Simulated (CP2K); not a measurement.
# AlNH2F2 (SMILES [NH2][Al]([F])[F]) at PM6

What is the vertical singlet–triplet gap of AlNH2F2 at PM6? 

Program for the calculation: CP2K 2026.2.

2 further runs of the same task are left out: 1 that didn't finish, 1 set aside as unsound or not needed.

### 1 The molecule

AlNH2F2 has 6 atoms, charge 0, and is taken as a singlet. As SMILES, `[NH2][Al]([F])[F]`. The shape comes from GFN2-xTB, which is rough for such elements, and wasn't checked as a minimum.

Bond lengths: N1–Al2 1.761 Å, Al2–F3 1.644 Å, Al2–F4 1.644 Å, N1–H5 1.007 Å, N1–H6 1.007 Å. Angles: N1–Al2–F3 122.1°, N1–Al2–F4 121.9°, F3–Al2–F4 116.1°, Al2–N1–H5 124.8°, Al2–N1–H6 124.4°, H5–N1–H6 110.9°.

### 2 Energy and gradient at PM6

Input file qs.inp:

```
&GLOBAL
  PROJECT_NAME qs
  RUN_TYPE ENERGY_FORCE
  PRINT_LEVEL MEDIUM
&END GLOBAL

&FORCE_EVAL
  METHOD QS
  &DFT
    CHARGE 0
    MULTIPLICITY 1
    &QS
      METHOD PM6
      EPS_DEFAULT 1.0E-10
      &SE
        &COULOMB
          CUTOFF [angstrom] 50
          RC_RANGE [angstrom] 0
        &END COULOMB
        &EXCHANGE
          CUTOFF [angstrom] 50
          RC_RANGE [angstrom] 0
        &END EXCHANGE
      &END SE
    &END QS
    &POISSON
      PERIODIC NONE
      POISSON_SOLVER ANALYTIC
    &END POISSON
    &SCF
      SCF_GUESS ATOMIC
      EPS_SCF 1.0E-07
      MAX_SCF 30
      &OT ON
        MINIMIZER DIIS
        PRECONDITIONER FULL_ALL
      &END OT
      &OUTER_SCF
        EPS_SCF 1.0E-07
        MAX_SCF 5
      &END OUTER_SCF
    &END SCF
    &PRINT
      &MOMENTS
        PERIODIC F
        REFERENCE COM
        MAX_MOMENT 1
      &END MOMENTS
      &MO_CUBES
        NLUMO 3
        NHOMO -1
        WRITE_CUBE F
      &END MO_CUBES
      &HIRSHFELD OFF
      &END HIRSHFELD
    &END PRINT
  &END DFT
  &SUBSYS
    &CELL
      ABC [angstrom] 12.6 13.7 12.1
      PERIODIC NONE
    &END CELL
    &COORD
      N     -0.370380     0.895360    -0.148750
      Al     0.298980    -0.711860     0.117750
      F      1.474720    -0.994470     1.230890
      F     -0.217980    -2.018960    -0.733990
      H     -0.093620     1.723030     0.353550
      H     -1.091720     1.106910    -0.819450
    &END COORD
    &TOPOLOGY
      &CENTER_COORDINATES
      &END CENTER_COORDINATES
    &END TOPOLOGY
  &END SUBSYS
  &PRINT
    &FORCES ON
    &END FORCES
  &END PRINT
&END FORCE_EVAL
```

Started as:

```sh
OMP_NUM_THREADS=1 cp2k.psmp -i qs.inp > qs.out 2>&1
```

Standard output:

```text
CP2K| version string:                                       CP2K version 2026.2
[...]
 GLOBAL| Method name                                                        CP2K
[...]
 GLOBAL| Run type                                                   ENERGY_FORCE
[...]
                             - Atoms:                                          6
[...]
                             - Spherical basis functions:                     23
[...]
 Number of electrons:                                                         24
[...]
     1 OT DIIS     0.15E+00    0.0     0.38467078       -40.1961750454 -4.02E+01
[...]
     7 OT DIIS     0.15E+00    0.0     0.00000003       -44.2809510397 -6.04E-13
  *** SCF run converged in     7 steps ***
  Core-core repulsion energy [eV]:                           1174.21369474162248
  Core Hamiltonian energy [eV]:                             -2061.67397932360109
  Two-electron integral energy [eV]:                         -634.97134338400269
  Electronic energy [eV]:                                   -2379.15965101560232
  Total energy [eV]:                                        -1204.94595627398007
  Atomic reference energy [eV]:                              1196.32671775220479
  Heat of formation [kcal/mol]:                              -198.76437795400847
[...]
 SE_DIPOLE| Moment [Debye]          1.18945869      -2.82202760       0.44981716
 SE_DIPOLE| Derivative [a.u.]       0.00000000       0.00000000       0.00000000
 *** WARNING in qs_scf_post_se.F:140 :: Printing of MO cube files not ***
 *** implemented for Semi-Empirical method.                           ***
 ENERGY| Total FORCE_EVAL ( QS ) energy [hartree]            -44.280951039675365
 FORCES| Atomic forces [hartree/bohr]
 FORCES|   Atom     x               y               z               |f|
 FORCES|      1  4.54048077E-03 -1.11393533E-02  1.42524989E-03   1.21133189E-02
 FORCES|      2 -1.26487669E-03  3.08019617E-03 -2.83936303E-04   3.34187692E-03
 FORCES|      3 -9.29479756E-03  2.38307658E-03 -8.77245809E-03   1.30010898E-02
 FORCES|      4  4.02332598E-03  1.02840317E-02  6.59207086E-03   1.28609431E-02
 FORCES|      5  4.34549842E-03 -3.77844909E-04  4.37278750E-03   6.17635765E-03
 FORCES|      6 -2.34963092E-03 -4.23010627E-03 -3.33371386E-03   5.87607119E-03
 FORCES| Sum     1.42247325E-16 -2.08166817E-16  2.55004351E-16
 FORCES| Total atomic force                                       3.58601372E-16
[...]
```

Wall time 0.58 s (1 thread of Arm Neoverse V1, shared host).

### 3 The triplet

Input file run.inp:

```
&GLOBAL
 PROJECT run
 RUN_TYPE ENERGY_FORCE
 PRINT_LEVEL MEDIUM
&END GLOBAL

&FORCE_EVAL
 METHOD Quickstep
 &DFT
  MULTIPLICITY 3
  UKS T
  &QS
   METHOD PM6
   EPS_DEFAULT 1.0E-10
   &SE
    &COULOMB
     CUTOFF [angstrom] 50
     RC_RANGE [angstrom] 0
    &END COULOMB
    &EXCHANGE
     CUTOFF [angstrom] 50
     RC_RANGE [angstrom] 0
    &END EXCHANGE
   &END SE
  &END QS
  &POISSON
   PERIODIC NONE
   POISSON_SOLVER ANALYTIC
  &END POISSON
  &SCF
   SCF_GUESS ATOMIC
   EPS_SCF 1.0E-07
   MAX_SCF 80
   ADDED_MOS 8
   &DIAGONALIZATION
    ALGORITHM STANDARD
   &END DIAGONALIZATION
   &MIXING
    METHOD DIRECT_P_MIXING
    ALPHA 0.4
   &END MIXING
  &END SCF
  &PRINT
   &MOMENTS
    PERIODIC F
    REFERENCE COM
    MAX_MOMENT 1
   &END MOMENTS
   &MO ON
    ENERGIES T
    OCCUPATION_NUMBERS T
    NDIGITS 6
    &EACH
     QS_SCF 0
    &END EACH
    ADD_LAST NUMERIC
   &END MO
   &HIRSHFELD OFF
   &END HIRSHFELD
  &END PRINT
 &END DFT
 &SUBSYS
  &CELL
   ABC 12.6 13.7 12.1
   PERIODIC NONE
  &END CELL
  &COORD
   N     -0.370380     0.895360    -0.148750
   Al     0.298980    -0.711860     0.117750
   F      1.474720    -0.994470     1.230890
   F     -0.217980    -2.018960    -0.733990
   H     -0.093620     1.723030     0.353550
   H     -1.091720     1.106910    -0.819450
  &END COORD
  &TOPOLOGY
   &CENTER_COORDINATES
   &END CENTER_COORDINATES
  &END TOPOLOGY
 &END SUBSYS
 &PRINT
  &FORCES ON
  &END FORCES
 &END PRINT
&END FORCE_EVAL
```

Started as:

```sh
OMP_NUM_THREADS=1 cp2k.psmp -i run.inp -o run.out
```

Standard output:

```text
CP2K| version string:                                       CP2K version 2026.2
[...]
 GLOBAL| Method name                                                        CP2K
[...]
 GLOBAL| Run type                                                   ENERGY_FORCE
[...]
                             - Atoms:                                          6
[...]
                             - Spherical basis functions:                     23
[...]
 Number of electrons:                                                         13
[...]
     1 P_Mix/Diag. 0.40E+00    0.0     0.50846393       -39.8933269528 -3.99E+01
[...]
    22 DIIS/Diag.  0.48E-07    0.0     0.00000008       -44.1331631869  2.13E-14
  *** SCF run converged in    22 steps ***
  Core-core repulsion energy [eV]:                           1174.21369474162248
  Core Hamiltonian energy [eV]:                             -2037.81848727660781
  Two-electron integral energy [eV]:                         -674.63930349732152
  Electronic energy [eV]:                                   -2375.13813902526863
  Total energy [eV]:                                        -1200.92444428364615
  Atomic reference energy [eV]:                              1196.32671775220479
  Heat of formation [kcal/mol]:                              -106.02610099672097
[...]
 SE_DIPOLE| Moment [Debye]          1.83664572      -4.39989467       0.72308872
 SE_DIPOLE| Derivative [a.u.]       0.00000000       0.00000000       0.00000000
 ENERGY| Total FORCE_EVAL ( QS ) energy [hartree]            -44.133163186932080
 FORCES| Atomic forces [hartree/bohr]
 FORCES|   Atom     x               y               z               |f|
 FORCES|      1 -2.69470080E-02  6.26565769E-02 -1.00181140E-02   6.89372938E-02
 FORCES|      2  3.39457113E-02 -8.03431657E-02  1.31836040E-02   8.82107874E-02
 FORCES|      3  5.04819998E-03 -3.13509646E-03  4.36559681E-03   7.37370926E-03
 FORCES|      4 -1.02597397E-03 -6.94369803E-03 -2.70606027E-03   7.52265426E-03
 FORCES|      5  8.78843309E-03  2.26674165E-02  1.43919772E-02   2.82520324E-02
 FORCES|      6 -1.98093624E-02  5.09796687E-03 -1.92170037E-02   2.80658749E-02
 FORCES| Sum     1.52655666E-16 -8.04911693E-16  3.46944695E-16
 FORCES| Total atomic force                                       8.89695008E-16
[...]
```

Wall time 0.34 s (1 thread of Arm Neoverse V1, shared host).

### 4 Summary of results

At PM6:

| quantity | value |
| --- | --- |
| singlet: total energy | -44.28095 Eh |
| singlet: dipole moment | 3.10 D |
| singlet: heat of formation at this unrelaxed shape | -198.8 kcal/mol |
| singlet: largest force on an atom | 0.669 eV/Å |
| triplet: total energy | -44.13316 Eh |
| triplet: dipole moment | 4.82 D |
| triplet: HOMO energy (highest over α and β) | -5.80 eV |
| triplet: LUMO energy (lowest over α and β) | -1.82 eV |
| triplet: heat of formation at this unrelaxed shape | -106.0 kcal/mol |
| triplet: largest force on an atom | 4.536 eV/Å |
| vertical energy of the triplet above the singlet | 4.022 eV |

At this shape the triplet lies 4.02 eV (388 kJ/mol) above the singlet. The largest force (singlet) is 0.67 eV/Å: the shape isn't a stationary point for this species at this level.
